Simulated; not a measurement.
Predict the output of the script below (the DFT code, driven from Python).

The script, `scan_c2h6osi.py`:
```python
# -*- coding: utf-8 -*-
"""Potential curve of C2H6OSi along one bond."""

import dft as az
import numpy as np


def main():
    geometry_ang = [
        ("C", (-0.9651, 1.0942, -0.0327)),
        ("Si", (0.2592, -0.0312, -0.6032)),
        ("C", (0.9626, -1.2207, 0.5783)),
        ("O", (0.0154, -1.6032, -0.2873)),
        ("H", (-0.6705, 2.1693, -0.1391)),
        ("H", (-1.2951, 0.985, 0.9984)),
        ("H", (-1.9, 1.057, -0.6383)),
        ("H", (0.9146, 0.1306, -1.9517)),
        ("H", (1.9979, -1.5569, 0.4181)),
        ("H", (0.7641, -1.0751, 1.6605)),
    ]
    system = az.Crystal.molecule()
    for symbol, xyz in geometry_ang:
        system = system.atom(symbol, xyz)

    symbols = [site.symbol for site in system.cartesian_sites]
    start = np.array([site.position_ang for site in system.cartesian_sites])
    axis = (start[6] - start[0]) / np.linalg.norm(start[6] - start[0])
    moving = [6]
    lengths, energies = [0.981, 1.025, 1.07, 1.115, 1.159, 1.204, 1.248, 1.315], []
    for length in lengths:
        xyz = start.copy()
        xyz[moving] += (length - np.linalg.norm(start[6] - start[0])) * axis
        point = az.Crystal.molecule()
        for symbol, xyz in zip(symbols, xyz):
            point = point.atom(symbol, xyz.tolist())
        calculation = point.calculation().basis(gaussian="def2-SVP").functional("b3lyp")
        data = calculation.run().report
        energies.append(data["free_energy_ev"])
        print(f"r = {length:6.3f} A  E = {energies[-1]:.5f} eV  <S^2> = {abs(data['mean_field']['state']['spin_squared']):.3f}")

    # quartic fit about the minimum
    fit = np.polynomial.Polynomial.fit(lengths, np.array(energies) - min(energies), 4).convert()
    roots = [r.real for r in fit.deriv().roots() if abs(r.imag) < 1e-9 and fit.deriv(2)(r.real) > 0]
    r_e = min(roots, key=lambda r: abs(r - lengths[int(np.argmin(energies))]))
    print(f"minimum of the fit at {r_e:.4f} A, force constant {fit.deriv(2)(r_e):.2f} eV/A^2")


if __name__ == "__main__":
    main()
```

`python scan_c2h6osi.py` gives:
```text
r =  0.981 A  E = -12089.94821 eV  <S^2> = 0.000
r =  1.025 A  E = -12090.14903 eV  <S^2> = 0.000
r =  1.070 A  E = -12090.25282 eV  <S^2> = 0.000
r =  1.115 A  E = -12090.27677 eV  <S^2> = 0.000
r =  1.159 A  E = -12090.24058 eV  <S^2> = 0.000
r =  1.204 A  E = -12090.15690 eV  <S^2> = 0.000
r =  1.248 A  E = -12090.04045 eV  <S^2> = 0.000
r =  1.315 A  E = -12089.81636 eV  <S^2> = 0.000
minimum of the fit at 1.1080 A, force constant 31.71 eV/A^2
```

Caveats:
- Total energies depend on the basis set; only differences at equal settings carry meaning.
- The rest of the molecule is held rigid at a force-field or estimated start geometry, and the basis set is modest; single-reference methods fail as a bond breaks.
- b3lyp holds the VWN-RPA fit, as in Gaussian; the form of ORCA and Turbomole is b3lyp5.
- The orbitals are restricted, so S² is zero by construction.
- Finished in 20 s on 1 thread of Arm Neoverse V1 (shared host), peak memory 0.24 GiB.

(A comment or docstring line of the script was reworded after the run, the code is as it ran; lines on the test bed's own set-up are left out of the output.)
